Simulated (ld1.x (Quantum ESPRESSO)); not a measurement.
# Copper: generating and testing a PAW potential

Aim: build the potential from the settings below, then test how well it stands in for the atom: other configurations, scattering, ghost states and the plane-wave cutoff that it needs.

The numbers are computed with ld1.x (Quantum ESPRESSO) 7.5 (PBE, scalar-relativistic, spin-unpolarised reference atom).

## (1) Settings

The settings as typed:

```
element                 : copper (Cu, Z = 29)
type                    : PAW
frozen core             : [Ne]
valence charge          : 19
reference configuration : 3s2 3p6 3d10 4s0 4p1
partial waves           : 3s (bound): rcut 0.95, rcutus 1.10 bohr; 4s (bound, empty): rcut 0.95, rcutus 1.10 bohr; 3p (bound): rcut 1.10, rcutus 1.20 bohr; 4p (bound): rcut 1.10, rcutus 1.20 bohr; 3d (bound): rcut 0.90, rcutus 1.20 bohr; 3d channel at 3.2 Ry: rcut 0.90, rcutus 1.20 bohr
local potential         : all-electron potential smoothed inside 0.85 bohr (lloc = -1)
core correction         : Bessel-smoothed model core inside 0.85 bohr
augmentation charge     : PSQ, inside the norm-conserving radii
```

An earlier all-electron run gives the scale for the radii.

All-electron outer shells of the reference configuration (PBE, scalar-relativistic, ld1.x):

| shell | level (eV) | outermost node (bohr) | outermost maximum (bohr) |
| --- | --- | --- | --- |
| 2s | -1064.45 | 0.07 | 0.20 |
| 2p | -918.96 | – | 0.16 |
| 3s | -116.83 | 0.29 | 0.61 |
| 3p | -74.29 | 0.26 | 0.62 |
| 3d | -7.15 | – | 0.60 |
| 4s | -6.07 | 0.89 | 2.21 |
| 4p | -1.71 | 0.97 | 3.35 |

## (2) Generation

Contents of Cu.in:

```
 &input
   title='Cu', zed=29., rel=1, dft='PBE', iswitch=3,
   config='[Ar] 3d10 4s0 4p1',
   nld=3, rlderiv=1.30, eminld=-11.0, emaxld=5.0, deld=0.04
 /
 &inputp
   pseudotype=3, lpaw=.true., tm=.true., lloc=-1, rcloc=0.85,
   nlcc=.true., new_core_ps=.true., rcore=0.85,
   which_augfun='PSQ', rmatch_augfun_nc=.true.,
   file_pseudopw='Cu.UPF', file_wfcaegen='ae.wfc', file_wfcncgen='nc.wfc', file_beta='beta', file_chi='chi', file_wfcusgen='us.wfc'
 /
6
3S  1  0   2.00   0.00  0.95  1.10  0.0
4S  2  0   0.00   0.00  0.95  1.10  0.0
3P  2  1   6.00   0.00  1.10  1.20  0.0
4P  3  1   1.00   0.00  1.10  1.20  0.0
3D  3  2  10.00   0.00  0.90  1.20  0.0
3D  3  2   0.00   3.20  0.90  1.20  0.0
 &test
   configts(1)='3s2 3p6 3d10 4s0 4p1'
 /
```

Command:

```
$ ld1.x < Cu.in > Cu.out
```

Output in Cu.out (without the banner and most projector matrices):

```text
     Program LD1 v.7.5
     --------------------------- All-electron run ----------------------------

     Cu
     scalar relativistic calculation

     atomic number is 29.00
     dft =PBE   lsd =0 sic =0 latt =0  beta=0.20 tr2=1.0E-14
     Exchange-correlation= PBE
                           (   1   4   3   4   0   0   0)
     mesh =1199 r(mesh) = 100.25372 a.u. xmin = -7.00 dx = 0.01250
     1 Ry =  13.60569312 eV, c = 137.03599908

     n l     nl                  e(Ry)          e(Ha)          e(eV)
     1 0     1S 1( 2.00)      -650.7051      -325.3526     -8853.2942
     2 0     2S 1( 2.00)       -78.2353       -39.1176     -1064.4451
     2 1     2P 1( 6.00)       -67.5422       -33.7711      -918.9589
     3 0     3S 1( 2.00)        -8.5869        -4.2934      -116.8306
     3 1     3P 1( 6.00)        -5.4600        -2.7300       -74.2876
     3 2     3D 1(10.00)        -0.5257        -0.2629        -7.1526
     4 0     4S 1( 0.00)        -0.4461        -0.2231        -6.0698
     4 1     4P 1( 1.00)        -0.1260        -0.0630        -1.7148

     final scf error:  3.6E-15 reached in  34 iterations

     Etot =   -3309.397502 Ry,   -1654.698751 Ha,  -45026.646836 eV

     Ekin =    3358.624779 Ry,    1679.312389 Ha,   45696.418052 eV
     Encl =   -7964.394061 Ry,   -3982.197031 Ha, -108361.101510 eV
     Eh   =    1431.337197 Ry,     715.668598 Ha,   19474.334651 eV
     Exc  =    -134.965416 Ry,     -67.482708 Ha,   -1836.298029 eV

     normalization and overlap integrals

     s(1S/1S) =  1.000000  <r> =   0.0521  <r2> =    0.0037  r(max) =   0.0341
     s(2S/2S) =  1.000000  <r> =   0.2352  <r2> =    0.0653  r(max) =   0.1960
     s(2P/2P) =  1.000000  <r> =   0.2064  <r2> =    0.0523  r(max) =   0.1585
     s(3S/3S) =  1.000000  <r> =   0.7123  <r2> =    0.5870  r(max) =   0.6112
     s(3P/3P) =  1.000000  <r> =   0.7500  <r2> =    0.6660  r(max) =   0.6189
     s(3D/3D) =  1.000000  <r> =   1.0293  <r2> =    1.4925  r(max) =   0.6036
     s(4S/4S) =  1.000000  <r> =   2.8139  <r2> =    9.3218  r(max) =   2.2149
     s(4P/4P) =  1.000000  <r> =   4.5203  <r2> =   24.8609  r(max) =   3.3458

     ------------------------ End of All-electron run ------------------------

     --------------------- Generating PAW atomic setup --------------------

      Generating local potential from pseudized AE potential:
      Matching radius rcloc =   0.8500

      Local pseudo, rcloc= 0.846 Estimated cut-off energy=    34.77 Ry

      Computing core charge for nlcc:

       r > 0.86 : true rho core
      Core charge pseudized with two Bessel functions
      Integrated core pseudo-charge :   0.08
      Wfc-us  3S rcutus= 1.114  Estimated cut-off energy=    42.96 Ry
      Wfc-us  4S rcutus= 1.114  Estimated cut-off energy=    86.08 Ry
      Wfc-us  3P rcutus= 1.200  Estimated cut-off energy=    58.10 Ry
      Wfc-us  4P rcutus= 1.200  Estimated cut-off energy=   107.24 Ry
      Wfc-us  3D rcutus= 1.200  Estimated cut-off energy=    79.88 Ry
      Wfc-us  3D rcutus= 1.200  Estimated cut-off energy=   139.08 Ry

     Required augmentation: PSQ   radius:    1.200000

     Q pseudized with Bessel functions
     Expected ecutrho=     503.2870 due to l1=  2   l2=  2

     Estimated PAW energy = -486.311381 Ryd

     The PAW screened D coefficients
    16.03385     5.76095     0.00000     0.00000     0.00000     0.00000
     5.76095     1.85450     0.00000     0.00000     0.00000     0.00000
     0.00000     0.00000    -0.69927     0.56697     0.00000     0.00000
     0.00000     0.00000     0.56697     0.10470     0.00000     0.00000
     0.00000     0.00000     0.00000     0.00000    -1.40330    -0.69167
     0.00000     0.00000     0.00000     0.00000    -0.69167    -1.66028

     The PAW descreened D coefficients (US)
     4.37120    -0.95382     0.00000     0.00000     0.00000     0.00000
    -0.95382    -0.41883     0.00000     0.00000     0.00000     0.00000
     0.00000     0.00000     7.31373     0.07863     0.00000     0.00000
     0.00000     0.00000     0.07863    -0.46495     0.00000     0.00000
     0.00000     0.00000     0.00000     0.00000     7.43473     5.56300
     0.00000     0.00000     0.00000     0.00000     5.56300     1.65480

     ------------------- End of pseudopotential generation -------------------

     [... the all-electron block is printed once more ...]


     Computing logarithmic derivative in   1.30209
     Computing logarithmic derivative in   1.30209
     Computing the partial wave expansion
     R is outside the sphere for l=    0 j= 0.00
     R is outside the sphere for l=    0 j= 0.00
     R is outside the sphere for l=    1 j= 0.00
     R is outside the sphere for l=    1 j= 0.00
     R is outside the sphere for l=    2 j= 0.00
     R is outside the sphere for l=    2 j= 0.00

     ---------------------- Testing the pseudopotential ----------------------

     Cu
     scalar relativistic calculation

     atomic number is 29.00   valence charge is 19.00
     dft = SLA  PW   PBX  PBC   lsd =0 sic =0 latt =0  beta=0.20 tr2=1.0E-14
     mesh =1199 r(mesh) = 100.25372 xmin = -7.00 dx = 0.01250

     n l     nl             e AE (Ry)        e PS (Ry)    De AE-PS (Ry)
     1 0     3S   1( 2.00)       -8.58689       -8.58690        0.00001
     2 1     3P   1( 6.00)       -5.46003       -5.46006        0.00002
     3 2     3D   1(10.00)       -0.52571       -0.52573        0.00002
     2 0     4S   1( 0.00)       -0.44612       -0.44612        0.00000
     3 1     4P   1( 1.00)       -0.12603       -0.12604        0.00000

     eps = 4.7E-15  iter =  6

     Etot =   -3309.397502 Ry,   -1654.698751 Ha,  -45026.646836 eV
     Etotps =  -486.311393 Ry,    -243.155696 Ha,   -6616.603573 eV

     Ekin =     437.933831 Ry,     218.966915 Ha,    5958.393307 eV
     Encl =   -1139.620736 Ry,    -569.810368 Ha,  -15505.330013 eV
     Ehrt =     350.340919 Ry,     175.170460 Ha,    4766.631035 eV
     Ecxc =    -134.965406 Ry,     -67.482703 Ha,   -1836.297902 eV
     (Ecc =      -0.067728 Ry,      -0.033864 Ha,      -0.921484 eV)

     ---------------------- End of pseudopotential test ----------------------
```

It took 3.3 s on 1 thread of Neoverse-V1, shared host. (Generation and the later configuration tests together.)

All-electron and pseudo partial waves u(r) = r·R(r), from the program's wave files:

| r (bohr) | 3s AE | 3s PS | 4p AE | 4p PS |
| --- | --- | --- | --- | --- |
| 0.060 | 0.1029 | 0.2628 | -0.0564 | 0.0087 |
| 0.120 | -0.5707 | 0.5159 | -0.0890 | 0.0335 |
| 0.180 | -0.6819 | 0.7498 | -0.0660 | 0.0708 |
| 0.240 | -0.3702 | 0.9564 | -0.0140 | 0.1154 |
| 0.300 | 0.0960 | 1.1293 | 0.0431 | 0.1611 |
| 0.360 | 0.5448 | 1.2639 | 0.0917 | 0.2016 |
| 0.420 | 0.8993 | 1.3577 | 0.1263 | 0.2319 |
| 0.480 | 1.1391 | 1.4104 | 0.1460 | 0.2482 |
| 0.540 | 1.2731 | 1.4241 | 0.1522 | 0.2491 |
| 0.600 | 1.3217 | 1.4023 | 0.1472 | 0.2351 |
| 0.660 | 1.3075 | 1.3505 | 0.1338 | 0.2087 |
| 0.720 | 1.2507 | 1.2748 | 0.1141 | 0.1732 |
| 0.780 | 1.1675 | 1.1821 | 0.0901 | 0.1326 |
| 0.840 | 1.0700 | 1.0792 | 0.0633 | 0.0906 |
| 0.900 | 0.9671 | 0.9725 | 0.0350 | 0.0501 |
| 0.960 | 0.8645 | 0.8670 | 0.0058 | 0.0127 |
| 1.020 | 0.7660 | 0.7667 | -0.0234 | -0.0212 |
| 1.080 | 0.6740 | 0.6741 | -0.0524 | -0.0519 |
| 1.140 | 0.5896 | 0.5896 | -0.0806 | -0.0806 |
| 1.200 | 0.5134 | 0.5134 | -0.1080 | -0.1080 |
| 1.260 | 0.4452 | 0.4452 | -0.1343 | -0.1343 |
| 1.320 | 0.3848 | 0.3848 | -0.1595 | -0.1595 |
| 1.380 | 0.3316 | 0.3316 | -0.1835 | -0.1835 |
| 1.440 | 0.2851 | 0.2851 | -0.2063 | -0.2063 |
| 1.500 | 0.2445 | 0.2445 | -0.2279 | -0.2279 |
| 1.560 | 0.2094 | 0.2094 | -0.2482 | -0.2482 |

## (3) Configuration tests

Contents of Cu.test.in:

```
 &input
   title='Cu', zed=29., rel=1, dft='PBE', iswitch=2,
   config='[Ar] 3d10 4s0 4p1'
 /
 &test
   file_pseudo='Cu.UPF', nconf=8,
   configts(1)='3s2 3p6 3d10 4s0 4p1',
   configts(2)='3s2 3p6 3d10 4s1 4p0',
   configts(3)='3s2 3p6 3d10 4s0 4p0',
   configts(4)='3s2 3p6 3d9 4s0 4p0',
   configts(5)='3s2 3p5 3d10 4s1 4p0',
   configts(6)='3s2 3p6 3d7 4s0 4p0',
   configts(7)='3s2 3p6 3d9 4s1 4p0',
   configts(8)='3s2 3p6 3d8 4s0 4p0'
 /
```

Command:

```
$ ld1.x < Cu.test.in > Cu.test.out
```

Cu.test.out, the pseudopotential blocks:

```text
     ---------------------- Testing the pseudopotential ----------------------

     Cu
     scalar relativistic calculation

     atomic number is 29.00   valence charge is 19.00
     dft =SLA  PW   PBX  PBC   lsd =0 sic =0 latt =0  beta=0.20 tr2=1.0E-14
     mesh =1199 r(mesh) = 100.25372 xmin = -7.00 dx = 0.01250

     n l     nl             e AE (Ry)        e PS (Ry)    De AE-PS (Ry)
     1 0     3S   1( 2.00)       -8.58689       -8.58690        0.00001
     2 1     3P   1( 6.00)       -5.46003       -5.46006        0.00002
     3 2     3D   1(10.00)       -0.52571       -0.52573        0.00002
     2 0     4S   1( 0.00)       -0.44612       -0.44612        0.00000
     3 1     4P   1( 1.00)       -0.12603       -0.12604        0.00000

     eps = 4.7E-15  iter =  6

     Etot =   -3309.397502 Ry,   -1654.698751 Ha,  -45026.646835 eV
     Etotps =  -486.311393 Ry,    -243.155696 Ha,   -6616.603574 eV

     Ekin =     437.933831 Ry,     218.966915 Ha,    5958.393307 eV
     Encl =   -1139.620736 Ry,    -569.810368 Ha,  -15505.330013 eV
     Ehrt =     350.340919 Ry,     175.170460 Ha,    4766.631035 eV
     Ecxc =    -134.965406 Ry,     -67.482703 Ha,   -1836.297902 eV
     (Ecc =      -0.067728 Ry,      -0.033864 Ha,      -0.921484 eV)

     ---------------------- End of pseudopotential test ----------------------

     ---------------------- Testing the pseudopotential ----------------------

     Cu
     [...]
     n l     nl             e AE (Ry)        e PS (Ry)    De AE-PS (Ry)
     1 0     3S   1( 2.00)       -8.43051       -8.43044       -0.00008
     2 1     3P   1( 6.00)       -5.30241       -5.30237       -0.00004
     3 2     3D   1(10.00)       -0.37027       -0.37027        0.00000
     2 0     4S   1( 1.00)       -0.33878       -0.33883        0.00005
     3 1     4P   1( 0.00)       -0.05121       -0.05125        0.00004

     eps = 8.1E-15  iter = 14

     Etot =   -3309.701531 Ry,   -1654.850765 Ha,  -45030.783357 eV
     Etotps =  -486.615472 Ry,    -243.307736 Ha,   -6620.740784 eV
     dEtot_ae =      -0.304029 Ry
     dEtot_ps =      -0.304079 Ry,   Delta E=       0.000051 Ry

     [...]
     ---------------------- End of pseudopotential test ----------------------

     ---------------------- Testing the pseudopotential ----------------------

     Cu
     [...]
     n l     nl             e AE (Ry)        e PS (Ry)    De AE-PS (Ry)
     1 0     3S   1( 2.00)       -9.06400       -9.06405        0.00005
     2 1     3P   1( 6.00)       -5.93825       -5.93831        0.00006
     3 2     3D   1(10.00)       -1.00387       -1.00390        0.00003
     2 0     4S   1( 0.00)       -0.87409       -0.87407       -0.00002
     3 1     4P   1( 0.00)       -0.48142       -0.48141       -0.00001

     eps = 7.7E-16  iter = 11

     Etot =   -3309.102669 Ry,   -1654.551334 Ha,  -45022.635421 eV
     Etotps =  -486.016534 Ry,    -243.008267 Ha,   -6612.591811 eV
     dEtot_ae =       0.294834 Ry
     dEtot_ps =       0.294859 Ry,   Delta E=      -0.000026 Ry

     [...]
     ---------------------- End of pseudopotential test ----------------------

     ---------------------- Testing the pseudopotential ----------------------

     Cu
     [...]
     n l     nl             e AE (Ry)        e PS (Ry)    De AE-PS (Ry)
     1 0     3S   1( 2.00)      -10.31083      -10.31000       -0.00083
     2 1     3P   1( 6.00)       -7.17487       -7.17419       -0.00068
     3 2     3D   1( 9.00)       -2.17762       -2.17702       -0.00060
     2 0     4S   1( 0.00)       -1.64243       -1.64250        0.00007
     3 1     4P   1( 0.00)       -1.12816       -1.12828        0.00012

     eps = 1.3E-16  iter = 12

     Etot =   -3307.534761 Ry,   -1653.767381 Ha,  -45001.302955 eV
     Etotps =  -484.448726 Ry,    -242.224363 Ha,   -6591.260702 eV
     dEtot_ae =       1.862741 Ry
     dEtot_ps =       1.862667 Ry,   Delta E=       0.000074 Ry

     [...]
     ---------------------- End of pseudopotential test ----------------------

     ---------------------- Testing the pseudopotential ----------------------

     Cu
     [...]
     n l     nl             e AE (Ry)        e PS (Ry)    De AE-PS (Ry)
     1 0     3S   1( 2.00)       -9.58993       -9.58959       -0.00034
     2 1     3P   1( 5.00)       -6.45223       -6.45225        0.00002
     3 2     3D   1(10.00)       -1.44585       -1.44512       -0.00073
     2 0     4S   1( 1.00)       -1.00631       -1.00643        0.00012
     3 1     4P   1( 0.00)       -0.56762       -0.56770        0.00007

     eps = 2.8E-15  iter = 13

     Etot =   -3303.855838 Ry,   -1651.927919 Ha,  -44951.248655 eV
     Etotps =  -480.767494 Ry,    -240.383747 Ha,   -6541.174981 eV
     dEtot_ae =       5.541664 Ry
     dEtot_ps =       5.543899 Ry,   Delta E=      -0.002235 Ry

     [...]
     ---------------------- End of pseudopotential test ----------------------

     ---------------------- Testing the pseudopotential ----------------------

     Cu
     [...]
     n l     nl             e AE (Ry)        e PS (Ry)    De AE-PS (Ry)
     1 0     3S   1( 2.00)      -13.50856      -13.50087       -0.00769  !
     2 1     3P   1( 6.00)      -10.33679      -10.33072       -0.00608  !
     3 2     3D   1( 7.00)       -5.21378       -5.20696       -0.00682  !
     2 0     4S   1( 0.00)       -3.53893       -3.53873       -0.00020
     3 1     4P   1( 0.00)       -2.81949       -2.82193        0.00244

     eps = 1.4E-15  iter = 13

     Etot =   -3300.278327 Ry,   -1650.139164 Ha,  -44902.574139 eV
     Etotps =  -477.197808 Ry,    -238.598904 Ha,   -6492.606929 eV
     dEtot_ae =       9.119175 Ry
     dEtot_ps =       9.113585 Ry,   Delta E=       0.005590 Ry

     [...]
     ---------------------- End of pseudopotential test ----------------------

     ---------------------- Testing the pseudopotential ----------------------

     Cu
     [...]
     n l     nl             e AE (Ry)        e PS (Ry)    De AE-PS (Ry)
     1 0     3S   1( 2.00)       -9.50984       -9.50885       -0.00099
     2 1     3P   1( 6.00)       -6.37323       -6.37240       -0.00082
     3 2     3D   1( 9.00)       -1.38593       -1.38526       -0.00067
     2 0     4S   1( 1.00)       -0.99920       -0.99928        0.00008
     3 1     4P   1( 0.00)       -0.56486       -0.56488        0.00002

     eps = 4.3E-15  iter = 16

     Etot =   -3308.850568 Ry,   -1654.425284 Ha,  -45019.205425 eV
     Etotps =  -485.764744 Ry,    -242.882372 Ha,   -6609.166031 eV
     dEtot_ae =       0.546934 Ry
     dEtot_ps =       0.546649 Ry,   Delta E=       0.000284 Ry

     [...]
     ---------------------- End of pseudopotential test ----------------------

     ---------------------- Testing the pseudopotential ----------------------

     Cu
     [...]
     n l     nl             e AE (Ry)        e PS (Ry)    De AE-PS (Ry)
     1 0     3S   1( 2.00)      -11.81043      -11.80716       -0.00327
     2 1     3P   1( 6.00)       -8.65850       -8.65579       -0.00271
     3 2     3D   1( 8.00)       -3.59499       -3.59230       -0.00269
     2 0     4S   1( 0.00)       -2.53770       -2.53775        0.00005
     3 1     4P   1( 0.00)       -1.91536       -1.91602        0.00065

     eps = 1.8E-15  iter = 11

     Etot =   -3304.666857 Ry,   -1652.333428 Ha,  -44962.283127 eV
     Etotps =  -481.582108 Ry,    -240.791054 Ha,   -6552.258379 eV
     dEtot_ae =       4.730645 Ry
     dEtot_ps =       4.729285 Ry,   Delta E=       0.001361 Ry

     [...]
     ---------------------- End of pseudopotential test ----------------------
```

Energies count from the reference configuration 3s2 3p6 3d10 4s0 4p1; the error is all-electron less pseudo. The frozen-core shift comes from a second all-electron run, not shown, with the core orbitals held at their reference shape; it is that run's ΔE less the relaxed one.

| valence configuration | charge | ΔE all-electron (eV) | error AE − PS (meV) | frozen-core shift (meV) |
| --- | --- | --- | --- | --- |
| 3s2 3p6 3d10 4s1 4p0 | 0 | -4.137 | +0.7 | -1.0 |
| 3s2 3p6 3d10 4s0 4p0 | +1 | 4.011 | -0.4 | +0.6 |
| 3s2 3p6 3d9 4s0 4p0 | +2 | 25.344 | +1.0 | -1.3 |
| 3s2 3p5 3d10 4s1 4p0 | +1 | 75.398 | -30 | +24 |
| 3s2 3p6 3d7 4s0 4p0 | +4 | 124.073 | +76 | -8.5 |
| 3s2 3p6 3d9 4s1 4p0 | +1 | 7.441 | +3.9 | -3.1 |
| 3s2 3p6 3d8 4s0 4p0 | +3 | 64.364 | +19 | -4.4 |

## (4) Logarithmic derivatives

Taken from the files of the generation run. The phase is arctan(r·u′/u) with u = r·R, unwrapped, with energies in Ry. A pole is an energy at which the radial function vanishes at the test radius. The pseudo phase is shifted by a multiple of π to meet the all-electron one at the reference energy. Levels narrower than the energy grid can be missing from the poles. Left out: p, where the overlap operator is not positive , so their phases aren't trusted. The last column is the largest difference on the grid between −1 and +1 Ry.

```tsv
channel	radius (bohr)	reference (Ry)	poles AE	poles PS	energies with phases within 0.05 rad (Ry)	largest difference near zero (rad)
s	1.30	-0.45	-7.66	-7.66	the whole range	0.000
d	1.30	-0.53	1.21	1.21	the whole range	0.001
```

Phases (rad) along the scan:

| E (Ry) | d AE | d PS | s AE | s PS |
| --- | --- | --- | --- | --- |
| -11.00 | 1.340 | 1.338 | 1.142 | 1.142 |
| -10.52 | 1.334 | 1.333 | 1.059 | 1.059 |
| -10.04 | 1.328 | 1.327 | 0.894 | 0.894 |
| -9.56 | 1.322 | 1.321 | 0.453 | 0.453 |
| -9.08 | 1.315 | 1.313 | -0.627 | -0.627 |
| -8.60 | 1.307 | 1.306 | -1.256 | -1.256 |
| -8.12 | 1.299 | 1.298 | -1.472 | -1.472 |
| -7.64 | 1.290 | 1.288 | -1.574 | -1.574 |
| -7.16 | 1.279 | 1.278 | -1.634 | -1.633 |
| -6.68 | 1.268 | 1.266 | -1.674 | -1.674 |
| -6.20 | 1.254 | 1.253 | -1.705 | -1.705 |
| -5.72 | 1.238 | 1.237 | -1.730 | -1.730 |
| -5.24 | 1.220 | 1.218 | -1.752 | -1.752 |
| -4.76 | 1.198 | 1.196 | -1.771 | -1.771 |
| -4.28 | 1.170 | 1.169 | -1.790 | -1.789 |
| -3.80 | 1.135 | 1.133 | -1.807 | -1.807 |
| -3.32 | 1.087 | 1.086 | -1.825 | -1.825 |
| -2.84 | 1.020 | 1.019 | -1.843 | -1.843 |
| -2.36 | 0.916 | 0.915 | -1.862 | -1.862 |
| -1.88 | 0.738 | 0.736 | -1.883 | -1.883 |
| -1.40 | 0.385 | 0.384 | -1.905 | -1.905 |
| -0.92 | -0.271 | -0.271 | -1.929 | -1.929 |
| -0.44 | -0.913 | -0.913 | -1.956 | -1.956 |
| 0.04 | -1.254 | -1.254 | -1.987 | -1.987 |
| 0.52 | -1.431 | -1.431 | -2.023 | -2.023 |
| 1.00 | -1.536 | -1.536 | -2.064 | -2.064 |
| 1.48 | -1.608 | -1.608 | -2.114 | -2.114 |
| 1.96 | -1.662 | -1.662 | -2.174 | -2.174 |
| 2.44 | -1.706 | -1.706 | -2.248 | -2.248 |
| 2.92 | -1.745 | -1.745 | -2.341 | -2.341 |
| 3.40 | -1.781 | -1.781 | -2.459 | -2.458 |
| 3.88 | -1.816 | -1.816 | -2.609 | -2.608 |
| 4.36 | -1.852 | -1.852 | -2.798 | -2.796 |
| 4.84 | -1.890 | -1.891 | -3.025 | -3.021 |

## (5) Plane-wave convergence, by spherical Bessel functions

A separate test, outside the generator: the pseudo-atom's Hamiltonian at the reference potential is diagonalised in spherical Bessel functions j_l(qr) that vanish at 20 bohr, with q² up to the cutoff.

No cutoffs are read. The overlap operator is not positive in p (lowest eigenvalue -0.598), so the test is not defined there. The ghost test is not conclusive.

## (6) Results

| quantity | value |
| --- | --- |
| cutoffs | not determined |
| bound ghosts | not determined |
| largest test error (AE − PS) | +76 meV, for 3s2 3p6 3d7 4s0 4p0 |
| largest phase difference near zero energy, channels read | 0.001 rad |
| lowest eigenvalue of the overlap (Bessel basis) | -0.598 (p) |
| density cutoff estimated by the generator | 503 Ry |

What this shows: The overlap operator is not positive definite in p, so a plane-wave run would break down once the basis is large enough. By total energies transferability is fair: the largest error is 76 meV on 124.1 eV, for 3s2 3p6 3d7 4s0 4p0. Freezing the core alone would shift it much less, so the error comes from the pseudisation. No cutoffs are read. Ghosts could not be judged. Near zero energy the phases of the channels with partial waves that could be evaluated agree within 0.001 rad. These are tests on the free atom; a crystal test is still owed.
